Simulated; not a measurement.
Debugging a rigid scan of one bond length of ClH3SeSi, SMILES Cl[SiH2][SeH] (unnamed code's Python interface).

`scan.py`:
```python
"""Stretching a bond of ClH3SeSi, the rest held rigid."""

import logging
import sys

import dft as az
import numpy as np

logging.basicConfig(stream=sys.stdout, format="[%(levelname)s] %(message)s")
logger = logging.getLogger("dft_job")
logger.setLevel(logging.INFO)

BASIS = "def2-SVP"
LEVEL = "mp2"

GEOMETRY = """
Cl   -2.38850    0.10660   -0.11170
Si   -0.37080   -0.06100   -0.35970
Se    0.63360    0.31080    1.62660
H     0.01270   -1.40820   -0.82860
H     0.11820    0.91120   -1.36400
H     2.03680    0.07650    0.99120
"""

system = az.Crystal.molecule()
for line in GEOMETRY.strip().splitlines():
    symbol, *xyz = line.split()
    system = system.atom(symbol, [float(v) for v in xyz])

symbols = [site.symbol for site in system.cartesian_sites]
start = np.array([site.position_ang for site in system.cartesian_sites])
axis = (start[0] - start[1]) / np.linalg.norm(start[0] - start[1])
moving = [0]
lengths, energies = [1.73, 1.88, 2.04, 2.24, 2.55, 3.06, 3.67, 4.49], []
for length in lengths:
    xyz = start.copy()
    xyz[moving] += (length - np.linalg.norm(start[0] - start[1])) * axis
    point = az.Crystal.molecule()
    for symbol, place in zip(symbols, xyz):
        point = point.atom(symbol, place.tolist())
    model = point.calculation()
    model = model.basis(gaussian=BASIS)
    model = model.correlation(LEVEL)
    rep = model.report
    energies.append(rep["free_energy_ev"])
    logger.info(f"r = {length:6.3f} A  E = {energies[-1]:.5f} eV  <S^2> = {abs(rep['mean_field']['state']['spin_squared']):.3f}")

print("energy above the lowest point (eV):", [round(e - min(energies), 3) for e in energies])
```

```console
$ python scan.py
Traceback (most recent call last):
  File "scan.py", line 44, in <module>
    rep = model.report
          ^^^^^^^^^^^^
AttributeError: 'Calculation' object has no attribute 'report'
```

Find the fault and give the corrected script.

The fault: the calculation is never run. Mended:

```diff
--- before
+++ after
@@ -43,3 +43,3 @@
     model = model.correlation(LEVEL)
-    rep = model.report
+    rep = model.run(threads=1, pin="off").report
     energies.append(rep["free_energy_ev"])
```

With that change:

```console
$ python scan.py
[INFO] r =  1.730 A  E = -85714.75497 eV  <S^2> = 0.000
[INFO] r =  1.880 A  E = -85716.14074 eV  <S^2> = 0.000
[INFO] r =  2.040 A  E = -85716.53409 eV  <S^2> = 0.000
[INFO] r =  2.240 A  E = -85716.25068 eV  <S^2> = 0.000
[INFO] r =  2.550 A  E = -85715.20792 eV  <S^2> = 0.000
[INFO] r =  3.060 A  E = -85713.43936 eV  <S^2> = 0.000
[INFO] r =  3.670 A  E = -85711.91802 eV  <S^2> = 0.000
[INFO] r =  4.490 A  E = -85710.91253 eV  <S^2> = 0.000
energy above the lowest point (eV): [1.779, 0.393, 0.0, 0.283, 1.326, 3.095, 4.616, 5.622]
```

Notes:
- Total energies depend on the basis set; only differences at equal settings carry meaning.
- The rest of the molecule is held rigid at a force-field or estimated start geometry, and the basis set is modest; single-reference methods fail as a bond breaks.
- The orbitals are restricted, so S² is zero by construction.
- Toward dissociation an unrestricted state can lie under the restricted one, by tenths of an eV for polar bonds under a functional and by 1 to 2 eV or more for others.
- S² is that of the Hartree-Fock reference.
- Run time: 17 s on 1 thread of Arm Neoverse V1, on a shared host, peak memory 0.29 GiB.
